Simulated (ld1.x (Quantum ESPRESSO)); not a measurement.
# Silicon: generating and testing a PAW potential

Aim: build the potential from the settings below, then test how well it stands in for the atom: other configurations, scattering, ghost states and the plane-wave cutoff that it needs.

Program: ld1.x (Quantum ESPRESSO) 7.5. Reference atom: LDA (PW92), scalar-relativistic, spherical and spin-unpolarised. All values are calculated.

### Step 1. Settings

The settings as typed:

```
element                 : silicon (Si, Z = 14)
type                    : PAW
frozen core             : [Ne]
valence charge          : 4
reference configuration : 3s2 3p0.5 (charge +1.5)
partial waves           : 3s (bound): rcut 1.35, rcutus 1.45 bohr; 3s channel at -0.35 Ry: rcut 1.35, rcutus 1.45 bohr; 3p (bound): rcut 1.25, rcutus 1.65 bohr; 3p channel at -0.85 Ry: rcut 1.25, rcutus 1.65 bohr
local potential         : all-electron potential smoothed inside 1.50 bohr (lloc = -1)
core correction         : Bessel-smoothed model core inside 1.20 bohr
augmentation charge     : BG, radius 1.15 bohr
```

An earlier all-electron run gives the scale for the radii.

All-electron outer shells of the reference configuration (LDA (PW92), scalar-relativistic, ld1.x):

| shell | level (eV) | outermost node (bohr) | outermost maximum (bohr) |
| --- | --- | --- | --- |
| 2p | -110.79 | – | 0.39 |
| 3s | -23.74 | 0.72 | 1.71 |
| 3p | -16.06 | 0.71 | 1.96 |
| 3d | -6.98 | – | 2.75 |

### Step 2. Generating the potential

Si.in

```
 &input
   title='Si', zed=14., rel=1, dft='PW', iswitch=3,
   config='[Ne] 3s2 3p0.5',
   nld=2, rlderiv=1.80, eminld=-4.0, emaxld=5.0, deld=0.02
 /
 &inputp
   pseudotype=3, lpaw=.true., tm=.true., lloc=-1, rcloc=1.50,
   nlcc=.true., new_core_ps=.true., rcore=1.20,
   which_augfun='BG', rmatch_augfun=1.15,
   file_pseudopw='Si.UPF', file_wfcaegen='ae.wfc', file_wfcncgen='nc.wfc', file_beta='beta', file_chi='chi', file_wfcusgen='us.wfc'
 /
4
3S  1  0   2.00   0.00  1.35  1.45  0.0
3S  1  0   0.00  -0.35  1.35  1.45  0.0
3P  2  1   0.50   0.00  1.25  1.65  0.0
3P  2  1   0.00  -0.85  1.25  1.65  0.0
 &test
   configts(1)='3s2 3p0.5'
 /
```

On the command line:

```
ld1.x < Si.in > Si.out
```

The output, Si.out (without the banner and most projector matrices):

```text
     Program LD1 v.7.5
     --------------------------- All-electron run ----------------------------

     Si
     scalar relativistic calculation

     atomic number is 14.00
     dft =PW   lsd =0 sic =0 latt =0  beta=0.20 tr2=1.0E-14
     Exchange-correlation= PW
                           (   1   4   0   0   0   0   0)
     mesh =1141 r(mesh) = 100.57892 a.u. xmin = -7.00 dx = 0.01250
     1 Ry =  13.60569312 eV, c = 137.03599908

     n l     nl                  e(Ry)          e(Ha)          e(eV)
     1 0     1S 1( 2.00)      -131.8556       -65.9278     -1793.9873
     2 0     2S 1( 2.00)       -11.3112        -5.6556      -153.8967
     2 1     2P 1( 6.00)        -8.1432        -4.0716      -110.7933
     3 0     3S 1( 2.00)        -1.7452        -0.8726       -23.7443
     3 1     3P 1( 0.50)        -1.1806        -0.5903       -16.0627

     final scf error:  3.7E-16 reached in  20 iterations

     Etot =    -576.557931 Ry,    -288.278966 Ha,   -7844.470281 eV

     Ekin =     577.478569 Ry,     288.739285 Ha,    7856.996198 eV
     Encl =   -1365.236540 Ry,    -682.618270 Ha,  -18574.989402 eV
     Eh   =     249.650818 Ry,     124.825409 Ha,    3396.672418 eV
     Exc  =     -38.450779 Ry,     -19.225389 Ha,    -523.149494 eV

     normalization and overlap integrals

     s(1S/1S) =  1.000000  <r> =   0.1116  <r2> =    0.0168  r(max) =   0.0732
     s(2S/2S) =  1.000000  <r> =   0.5701  <r2> =    0.3886  r(max) =   0.4543
     s(2P/2P) =  1.000000  <r> =   0.5377  <r2> =    0.3652  r(max) =   0.3861
     s(3S/3S) =  1.000000  <r> =   1.9991  <r2> =    4.5973  r(max) =   1.7091
     s(3P/3P) =  1.000000  <r> =   2.3263  <r2> =    6.2996  r(max) =   1.9610

     ------------------------ End of All-electron run ------------------------

     --------------------- Generating PAW atomic setup --------------------

      Generating local potential from pseudized AE potential:
      Matching radius rcloc =   1.5000

      Local pseudo, rcloc= 1.508 Estimated cut-off energy=    10.11 Ry

      Computing core charge for nlcc:

       r > 1.20 : true rho core
      Core charge pseudized with two Bessel functions
      Integrated core pseudo-charge :   3.48
      Wfc-us  3S rcutus= 1.435  Estimated cut-off energy=    20.19 Ry
      Wfc-us  3S rcutus= 1.435  Estimated cut-off energy=    21.97 Ry
      Wfc-us  3P rcutus= 1.667  Estimated cut-off energy=    26.14 Ry
      Wfc-us  3P rcutus= 1.667  Estimated cut-off energy=    26.60 Ry

     Required augmentation: BG   radius:    1.150000
     Message from routine us2paw:
     WARNING: using Bloechl style augmentation functions is not a good idea, as analytical overlap are not implemented in pwscf: use BESSEL or GAUSS instead.
     Message from routine us2paw:
     WARNING: using Bloechl style augmentation functions is not a good idea, as analytical overlap are not implemented in pwscf: use BESSEL or GAUSS instead.
     Message from routine us2paw:
     WARNING: using Bloechl style augmentation functions is not a good idea, as analytical overlap are not implemented in pwscf: use BESSEL or GAUSS instead.
     Message from routine us2paw:
     WARNING: using Bloechl style augmentation functions is not a good idea, as analytical overlap are not implemented in pwscf: use BESSEL or GAUSS instead.
     [... 1 repeated line left out ...]
     WARNING: using Bloechl style augmentation functions is not a good idea, as analytical overlap are not implemented in pwscf: use BESSEL or GAUSS instead.
     [... 1 repeated line left out ...]
     WARNING: using Bloechl style augmentation functions is not a good idea, as analytical overlap are not implemented in pwscf: use BESSEL or GAUSS instead.
     [... 1 repeated line left out ...]
     WARNING: using Bloechl style augmentation functions is not a good idea, as analytical overlap are not implemented in pwscf: use BESSEL or GAUSS instead.
     [... 1 repeated line left out ...]
     WARNING: using Bloechl style augmentation functions is not a good idea, as analytical overlap are not implemented in pwscf: use BESSEL or GAUSS instead.
     [... 1 repeated line left out ...]
     WARNING: using Bloechl style augmentation functions is not a good idea, as analytical overlap are not implemented in pwscf: use BESSEL or GAUSS instead.
     [... 1 repeated line left out ...]
     WARNING: using Bloechl style augmentation functions is not a good idea, as analytical overlap are not implemented in pwscf: use BESSEL or GAUSS instead.
     [... 1 repeated line left out ...]
     WARNING: using Bloechl style augmentation functions is not a good idea, as analytical overlap are not implemented in pwscf: use BESSEL or GAUSS instead.
     [... 1 repeated line left out ...]
     WARNING: using Bloechl style augmentation functions is not a good idea, as analytical overlap are not implemented in pwscf: use BESSEL or GAUSS instead.
     [... 1 repeated line left out ...]
     WARNING: using Bloechl style augmentation functions is not a good idea, as analytical overlap are not implemented in pwscf: use BESSEL or GAUSS instead.
     [... 1 repeated line left out ...]
     WARNING: using Bloechl style augmentation functions is not a good idea, as analytical overlap are not implemented in pwscf: use BESSEL or GAUSS instead.
     [... 1 repeated line left out ...]
     WARNING: using Bloechl style augmentation functions is not a good idea, as analytical overlap are not implemented in pwscf: use BESSEL or GAUSS instead.
     [... 1 repeated line left out ...]
     WARNING: using Bloechl style augmentation functions is not a good idea, as analytical overlap are not implemented in pwscf: use BESSEL or GAUSS instead.
     [... 1 repeated line left out ...]
     WARNING: using Bloechl style augmentation functions is not a good idea, as analytical overlap are not implemented in pwscf: use BESSEL or GAUSS instead.
     [... 1 repeated line left out ...]
     WARNING: using Bloechl style augmentation functions is not a good idea, as analytical overlap are not implemented in pwscf: use BESSEL or GAUSS instead.
     [... 1 repeated line left out ...]
     WARNING: using Bloechl style augmentation functions is not a good idea, as analytical overlap are not implemented in pwscf: use BESSEL or GAUSS instead.
     [... 1 repeated line left out ...]
     WARNING: using Bloechl style augmentation functions is not a good idea, as analytical overlap are not implemented in pwscf: use BESSEL or GAUSS instead.
     [... 1 repeated line left out ...]
     WARNING: using Bloechl style augmentation functions is not a good idea, as analytical overlap are not implemented in pwscf: use BESSEL or GAUSS instead.
     [... 1 repeated line left out ...]
     WARNING: using Bloechl style augmentation functions is not a good idea, as analytical overlap are not implemented in pwscf: use BESSEL or GAUSS instead.
     Gaussians generated with zeta:    21.340383

     Estimated PAW energy =  -43.150567 Ryd

     The PAW screened D coefficients
     0.50685     0.61979     0.00000     0.00000
     0.61979     0.75041     0.00000     0.00000
     0.00000     0.00000     0.33704     0.35404
     0.00000     0.00000     0.35404     0.37168

     The PAW descreened D coefficients (US)
     0.74859     0.82732     0.00000     0.00000
     0.82732     0.91272     0.00000     0.00000
     0.00000     0.00000     0.37668     0.38241
     0.00000     0.00000     0.38241     0.38814

     ------------------- End of pseudopotential generation -------------------

     [... the all-electron block is printed once more ...]


     Computing logarithmic derivative in   1.80798
     Computing logarithmic derivative in   1.80798
     Computing the partial wave expansion
     R is outside the sphere for l=    0 j= 0.00
     R is outside the sphere for l=    0 j= 0.00
     R is outside the sphere for l=    1 j= 0.00
     R is outside the sphere for l=    1 j= 0.00

     ---------------------- Testing the pseudopotential ----------------------

     Si
     scalar relativistic calculation

     atomic number is 14.00   valence charge is  4.00
     dft = SLA  PW   NOGX NOGC   lsd =0 sic =0 latt =0  beta=0.20 tr2=1.0E-14
     mesh =1141 r(mesh) = 100.57892 xmin = -7.00 dx = 0.01250

     n l     nl             e AE (Ry)        e PS (Ry)    De AE-PS (Ry)
     1 0     3S   1( 2.00)       -1.74517       -1.74518        0.00001
     2 1     3P   1( 0.50)       -1.18059       -1.18059        0.00000

     eps = 9.6E-16  iter =  3

     Etot =    -576.557931 Ry,    -288.278966 Ha,   -7844.470281 eV
     Etotps =   -43.150578 Ry,     -21.575289 Ha,    -587.093521 eV

     Ekin =       9.163961 Ry,       4.581980 Ha,     124.682038 eV
     Encl =     -16.595355 Ry,      -8.297678 Ha,    -225.791311 eV
     Ehrt =       2.731593 Ry,       1.365796 Ha,      37.165216 eV
     Ecxc =     -38.450776 Ry,     -19.225388 Ha,    -523.149464 eV
     (Ecc =      -5.103399 Ry,      -2.551699 Ha,     -69.435281 eV)

     ---------------------- End of pseudopotential test ----------------------
```

Wall time 0.89 s (1 thread of Neoverse-V1, shared host). (Generation and the later configuration tests together.)

All-electron and pseudo partial waves u(r) = r·R(r), from the program's wave files:

| r (bohr) | 3s AE | 3s PS | 3p AE | 3p PS |
| --- | --- | --- | --- | --- |
| 0.082 | 0.1732 | 0.0047 | -0.0948 | 0.0035 |
| 0.165 | -0.0465 | 0.0118 | -0.2246 | 0.0141 |
| 0.248 | -0.2529 | 0.0234 | -0.3012 | 0.0314 |
| 0.330 | -0.3575 | 0.0409 | -0.3175 | 0.0548 |
| 0.413 | -0.3683 | 0.0662 | -0.2872 | 0.0843 |
| 0.495 | -0.3114 | 0.0995 | -0.2262 | 0.1184 |
| 0.578 | -0.2115 | 0.1419 | -0.1456 | 0.1572 |
| 0.660 | -0.0912 | 0.1918 | -0.0565 | 0.1990 |
| 0.742 | 0.0366 | 0.2487 | 0.0357 | 0.2432 |
| 0.825 | 0.1640 | 0.3119 | 0.1275 | 0.2896 |
| 0.908 | 0.2830 | 0.3787 | 0.2150 | 0.3367 |
| 0.990 | 0.3891 | 0.4458 | 0.2953 | 0.3832 |
| 1.072 | 0.4818 | 0.5117 | 0.3683 | 0.4289 |
| 1.155 | 0.5615 | 0.5747 | 0.4344 | 0.4734 |
| 1.238 | 0.6272 | 0.6315 | 0.4924 | 0.5155 |
| 1.320 | 0.6789 | 0.6797 | 0.5418 | 0.5541 |
| 1.402 | 0.7185 | 0.7185 | 0.5837 | 0.5892 |
| 1.485 | 0.7472 | 0.7472 | 0.6187 | 0.6205 |
| 1.568 | 0.7658 | 0.7658 | 0.6467 | 0.6470 |
| 1.650 | 0.7752 | 0.7752 | 0.6680 | 0.6680 |
| 1.733 | 0.7770 | 0.7770 | 0.6836 | 0.6836 |
| 1.815 | 0.7721 | 0.7721 | 0.6936 | 0.6936 |
| 1.898 | 0.7614 | 0.7614 | 0.6989 | 0.6989 |
| 1.980 | 0.7462 | 0.7462 | 0.6997 | 0.6997 |
| 2.062 | 0.7272 | 0.7272 | 0.6968 | 0.6968 |
| 2.145 | 0.7048 | 0.7048 | 0.6903 | 0.6903 |

### Step 3. Configuration tests

Si.test.in

```
 &input
   title='Si', zed=14., rel=1, dft='PW', iswitch=2,
   config='[Ne] 3s2 3p0.5'
 /
 &test
   file_pseudo='Si.UPF', nconf=10,
   configts(1)='3s2 3p0.5',
   configts(2)='3s2 3p2',
   configts(3)='3s2 3p1',
   configts(4)='3s2 3p0',
   configts(5)='3s1 3p3',
   configts(6)='3s2 3p1.5',
   configts(7)='3s1 3p0',
   configts(8)='3s2 3p2.3',
   configts(9)='3s2 3p0.5', lsdts(9)=1,
   configts(10)='3s2 3p2', lsdts(10)=1
 /
```

On the command line:

```
ld1.x < Si.test.in > Si.test.out
```

Si.test.out, the pseudopotential blocks:

```text
     ---------------------- Testing the pseudopotential ----------------------

     Si
     scalar relativistic calculation

     atomic number is 14.00   valence charge is  4.00
     dft =SLA  PW   NOGX NOGC   lsd =0 sic =0 latt =0  beta=0.20 tr2=1.0E-14
     mesh =1141 r(mesh) = 100.57892 xmin = -7.00 dx = 0.01250

     n l     nl             e AE (Ry)        e PS (Ry)    De AE-PS (Ry)
     1 0     3S   1( 2.00)       -1.74517       -1.74518        0.00001
     2 1     3P   1( 0.50)       -1.18059       -1.18059        0.00000

     eps = 9.6E-16  iter =  3

     Etot =    -576.557931 Ry,    -288.278966 Ha,   -7844.470281 eV
     Etotps =   -43.150578 Ry,     -21.575289 Ha,    -587.093521 eV

     Ekin =       9.163961 Ry,       4.581980 Ha,     124.682038 eV
     Encl =     -16.595355 Ry,      -8.297678 Ha,    -225.791311 eV
     Ehrt =       2.731593 Ry,       1.365796 Ha,      37.165216 eV
     Ecxc =     -38.450776 Ry,     -19.225388 Ha,    -523.149464 eV
     (Ecc =      -5.103399 Ry,      -2.551699 Ha,     -69.435281 eV)

     ---------------------- End of pseudopotential test ----------------------
```

9 tests gave no usable energy difference (3s2 3p2; 3s2 3p1; 3s2 3p0; 3s1 3p3; others); the test run stopped with "negative rho".

### Step 4. Does it scatter like the atom?

Taken from the files of the generation run. The phase is arctan(r·u′/u) with u = r·R, unwrapped, with energies in Ry. A pole is an energy at which the radial function vanishes at the test radius. The pseudo phase is shifted by a multiple of π to meet the all-electron one at the reference energy. Levels narrower than the energy grid can be missing from the poles. The last column is the largest difference on the grid between −1 and +1 Ry.

| channel | radius (bohr) | reference (Ry) | poles AE | poles PS | window around the reference with phases within 0.05 rad (Ry) | largest difference near zero (rad) |
| --- | --- | --- | --- | --- | --- | --- |
| s | 1.81 | -1.75 | 2.32 | -2.63, 2.35 | above -2.6 | 0.000 |
| p | 1.81 | -1.18 | 3.22 | 2.92 | below 3.7 | 0.002 |

Phases (rad) along the scan:

| E (Ry) | p AE | p PS | s AE | s PS |
| --- | --- | --- | --- | --- |
| -4.00 | 1.195 | 1.194 | 1.093 | 4.231 |
| -3.52 | 1.150 | 1.149 | 1.005 | 4.143 |
| -3.04 | 1.089 | 1.088 | 0.868 | 4.005 |
| -2.56 | 1.000 | 0.999 | 0.633 | 0.645 |
| -2.08 | 0.860 | 0.860 | 0.218 | 0.218 |
| -1.60 | 0.622 | 0.622 | -0.364 | -0.364 |
| -1.12 | 0.203 | 0.203 | -0.838 | -0.838 |
| -0.64 | -0.376 | -0.376 | -1.113 | -1.113 |
| -0.16 | -0.843 | -0.843 | -1.272 | -1.272 |
| 0.32 | -1.115 | -1.116 | -1.372 | -1.371 |
| 0.80 | -1.272 | -1.275 | -1.441 | -1.440 |
| 1.28 | -1.373 | -1.377 | -1.492 | -1.491 |
| 1.76 | -1.442 | -1.448 | -1.532 | -1.531 |
| 2.24 | -1.494 | -1.504 | -1.565 | -1.564 |
| 2.72 | -1.535 | -1.552 | -1.595 | -1.593 |
| 3.20 | -1.570 | -1.597 | -1.621 | -1.618 |
| 3.68 | -1.600 | -1.647 | -1.646 | -1.642 |
| 4.16 | -1.628 | -1.718 | -1.670 | -1.665 |
| 4.64 | -1.655 | -1.862 | -1.695 | -1.688 |

### Step 5. Cutoff and ghost test in a Bessel basis

A separate test, outside the generator: the pseudo-atom's Hamiltonian at the reference potential is diagonalised in spherical Bessel functions j_l(qr) that vanish at 20 bohr, with q² up to the cutoff.

All-electron valence levels (Ry): 3s -1.7452, 3p -1.1806. The lowest levels of each channel (Ry) by cutoff; the last column sums, over occupied levels, occupation times the distance from the level at 400 Ry. A positive value at high cutoff is not a bound level.

| cutoff (Ry) | s #1 | s #2 | p #1 | d #1 | f #1 | Σ f·Δε (mRy) |
| --- | --- | --- | --- | --- | --- | --- |
| 8 | -1.7328 | -0.5102 | -1.1798 | -0.4756 | -0.1556 | 25.2 |
| 10 | -1.7387 | -0.5105 | -1.1804 | -0.4803 | -0.1557 | 13.1 |
| 12 | -1.7422 | -0.5105 | -1.1804 | -0.4833 | -0.1557 | 6.2 |
| 15 | -1.7439 | -0.5109 | -1.1805 | -0.4851 | -0.1557 | 2.8 |
| 18 | -1.7446 | -1.0365 | -1.1805 | -0.4865 | -0.1557 | 1.2 |
| 21 | -1.7447 | -1.6410 | -1.1805 | -0.4870 | -0.1557 | 1.0 |
| 25 | -2.0422 | -1.7447 | -1.1805 | -0.4873 | -0.1557 | 1.0 |
| 30 | -2.3536 | -1.7449 | -1.1806 | -0.4875 | -0.1557 | 0.7 |
| 35 | -2.4588 | -1.7450 | -1.1806 | -0.4875 | -0.1557 | 0.4 |
| 40 | -2.4790 | -1.7451 | -1.1806 | -0.4875 | -0.1557 | 0.1 |
| 400 | -2.4906 | -1.7452 | -1.1806 | -0.4875 | -0.1557 | 0.0 |

The sum stays within 10 mRy from 12 Ry and within 1 mRy from 30 Ry. The sum leaves out empty levels, which can need more. Ghost test: ghost state, bound below the all-electron valence or empty levels of the same l: s at -33.9 eV.

### Step 6. What came out

| quantity | value |
| --- | --- |
| cutoffs for 10 and 1 mRy, occupied levels | 12 Ry and 30 Ry |
| bound ghosts | s at -33.89 eV |
| configuration tests | no usable energy difference |
| largest phase difference near zero energy, channels read | 0.002 rad |
| lowest eigenvalue of the overlap (Bessel basis) | 0.595 (s) |

In words: It has a bound ghost (s), a state that the atom doesn't have, and that rules the file out. The test run broke off, so later configurations gave nothing; no test gave an energy difference. The potential is soft on the atom at that tolerance: the looser tolerance needs 12 Ry. The slowest occupied level is 3s: taken alone it needs 18 Ry to come within 1 mRy, against 8 Ry for 3p. Near zero energy the phases of the channels with partial waves agree within 0.002 rad.
